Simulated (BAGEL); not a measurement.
# HNCO (isocyanic acid): HF/3-21G (density fitting with qzvpp-jkfit)

What is the electronic atomisation energy of HNCO (isocyanic acid) at HF/3-21G (density fitting with qzvpp-jkfit)? 

The results are computed with BAGEL 1.2.2.

18 further runs of the same task are left out: 1 that didn't finish, 17 set aside as unsound or not needed.

## Step 1: The structure to begin with

The species is HNCO (4 atoms), meant as a singlet with charge 0. SMILES: `N=C=O`. Geometry: relaxed at PBE0-D4/def2-TZVP.

Bond lengths: N1–C2 1.208 Å, C2–O3 1.161 Å, N1–H4 1.004 Å. Angles: N1–C2–O3 173.0°, C2–N1–H4 125.4°.

## Step 2: The energy at HF/3-21G (density fitting with qzvpp-jkfit)

File input.json:

```json
{ "bagel": [

{
  "title": "molecule",
  "basis": "3-21g",
  "df_basis": "qzvpp-jkfit",
  "angstrom": true,
  "geometry": [
    { "atom": "N", "xyz": [       0.505000,      -0.390800,      -0.422600 ] },
    { "atom": "C", "xyz": [      -0.462300,       0.160800,       0.046400 ] },
    { "atom": "O", "xyz": [      -1.461800,       0.645200,       0.383400 ] },
    { "atom": "H", "xyz": [       1.419000,      -0.415200,      -0.007200 ] }
  ]
},

{
  "title": "hf"
},

{
  "title": "print",
  "file": "orbitals.molden",
  "orbitals": true
}

]}
```

The run is started by

```bash
$ BAGEL_NUM_THREADS=1 BAGEL input.json > input.out
```

Log:

```text
* using 1 threads per process

  ===============================================================
  ===============================================================

  *** Geometry ***

  { "atom" : "N", "xyz" : [      0.954312,     -0.738505,     -0.798598 ] },
  { "atom" : "C", "xyz" : [     -0.873620,      0.303868,      0.087683 ] },
  { "atom" : "O", "xyz" : [     -2.762402,      1.219251,      0.724521 ] },
  { "atom" : "H", "xyz" : [      2.681521,     -0.784614,     -0.013606 ] },

  Number of auxiliary basis functions:      247

  Since a DF basis is specified, we compute 2- and 3-index integrals:
    o Being stored without compression. Storage requirement is 0.002 GB

  Number of basis functions:       29
  Number of electrons      :       22

    * METHOD: MOLECULE                             0.05

  *** RHF ***

  === Nuclear Repulsion ===
    59.4805940694

      * DIIS with orbital gradients will be used.

  === RHF iteration (3-21g) ===
      0       -166.69033699          0.04409943           0.00
      1       -166.76393094          0.02921772           0.00
      2       -166.80649256          0.00264441           0.00
[... 12 lines of this table left out ...]
     15       -166.80725254          0.00000001           0.00
    * SCF iteration converged.

    * Permanent dipole moment:
           (   -0.964571,     0.050102,    -0.396128) a.u.

    * METHOD: HF                                   0.13

    * METHOD: PRINT                                0.00

  ===============================================================
```

It took 0.42 s on 1 thread of Intel Xeon Platinum 8259CL at 2.50GHz (Skylake/Cascade Lake), shared host.

## Step 3: The C atom, same level

File job.json:

```json
{ "bagel": [

{
  "title": "molecule",
  "basis": "3-21g",
  "df_basis": "qzvpp-jkfit",
  "angstrom": true,
  "geometry": [
    { "atom": "C", "xyz": [       0.000000,       0.000000,       0.000000 ] }
  ]
},

{
  "title": "uhf",
  "nopen": 2
},

{
  "title": "print",
  "file": "orbitals.molden",
  "orbitals": true
}

]}
```

Run the same way, it converges to -37.48108 Eh (log not shown).

## Step 4: The H atom at the same level

File job.json:

```json
{ "bagel": [

{
  "title": "molecule",
  "basis": "3-21g",
  "df_basis": "qzvpp-jkfit",
  "angstrom": true,
  "geometry": [
    { "atom": "H", "xyz": [    0.000000,    0.000000,    0.000000 ] }
  ]
},
{
  "title": "uhf",
  "charge": 0,
  "nopen": 1
},
{
  "title": "print",
  "file": "orbitals.molden",
  "orbitals": true
}

]}
```

The run is started by

```bash
$ BAGEL_NUM_THREADS=1 BAGEL job.json > job.out
```

Log:

```text
* using 1 threads per process

  ===============================================================
  ===============================================================

  *** Geometry ***

  { "atom" : "H", "xyz" : [      0.000000,      0.000000,      0.000000 ] },

  Number of auxiliary basis functions:       18

  Since a DF basis is specified, we compute 2- and 3-index integrals:
    o Being stored without compression. Storage requirement is 0.000 GB

  Number of basis functions:        2
  Number of electrons      :        1

    * METHOD: MOLECULE                             0.02

  *** Open-shell HF ***

  === Nuclear Repulsion ===
     0.0000000000

      * DIIS with orbital gradients will be used.

  === UHF iteration (3-21g) ===
      0         -0.48950371          0.09163385           0.00
      1         -0.49554995          0.02860283           0.00
      2         -0.49613575          0.00890675           0.00
      3         -0.49619861          0.00000000           0.00
    * SCF iteration converged.

    * S^2 (UHF) is 0.7500

    * Permanent dipole moment:
           (    0.000000,     0.000000,     0.000000) a.u.

    * METHOD: UHF                                  0.02

    * METHOD: PRINT                                0.00

  ===============================================================
```

Wall time 0.3 s (1 thread of Intel Xeon Platinum 8259CL at 2.50GHz (Skylake/Cascade Lake), shared host).

## Step 5: The N atom

File job.json:

```json
{ "bagel" : [

{
  "title" : "molecule",
  "basis" : "3-21g",
  "df_basis" : "qzvpp-jkfit",
  "angstrom" : true,
  "geometry" : [
    { "atom" : "N", "xyz" : [       0.000000,       0.000000,       0.000000 ] }
  ]
},

{ "title" : "uhf", "nopen" : 3 },

{ "title" : "print", "file" : "orbitals.molden", "orbitals" : true }

]}
```

Run the same way, it converges to -54.10535 Eh (log not shown).

## Step 6: The O atom at the same level

File input.json:

```json
{ "bagel" : [

{
  "title" : "molecule",
  "basis" : "3-21g",
  "df_basis" : "qzvpp-jkfit",
  "angstrom" : true,
  "geometry" : [
    { "atom" : "O", "xyz" : [       0.000000,       0.000000,       0.000000 ] }
  ]
},

{ "title" : "uhf", "nopen" : 2 },

{ "title" : "print", "file" : "orbitals.molden", "orbitals" : true }

]}
```

Run the same way, it converges to -74.39351 Eh (log not shown).

## Step 7: What came out

At HF/3-21G (density fitting with qzvpp-jkfit):

| quantity | value |
| --- | --- |
| molecule: total energy | -166.80725 Eh |
| molecule: dipole moment | 2.65 D |
| molecule: HOMO energy | -11.82 eV |
| molecule: LUMO energy | 4.82 eV |
| molecule: HOMO–LUMO gap | 16.63 eV |
| C atom: total energy | -37.48108 Eh |
| C atom: dipole moment | 0.00 D |
| C atom: ⟨S²⟩ | 2.001 |
| H atom: total energy | -0.49620 Eh |
| H atom: dipole moment | 0.00 D |
| H atom: ⟨S²⟩ | 0.750 |
| N atom: total energy | -54.10535 Eh |
| N atom: dipole moment | 0.00 D |
| N atom: ⟨S²⟩ | 3.752 |
| O atom: total energy | -74.39351 Eh |
| O atom: dipole moment | 0.00 D |
| O atom: ⟨S²⟩ | 2.001 |
| electronic atomisation energy | 9.010 eV |

**Reading.** Taking the molecule apart into free atoms costs 9.01 eV (208 kcal/mol), before zero-point energy and without spin-orbit coupling. Hartree–Fock lacks the correlation of the bonding pairs, which as a rule makes this value much too low; in minimal bases other errors can mask that. The basis has no polarisation functions, which makes bonds too weak.
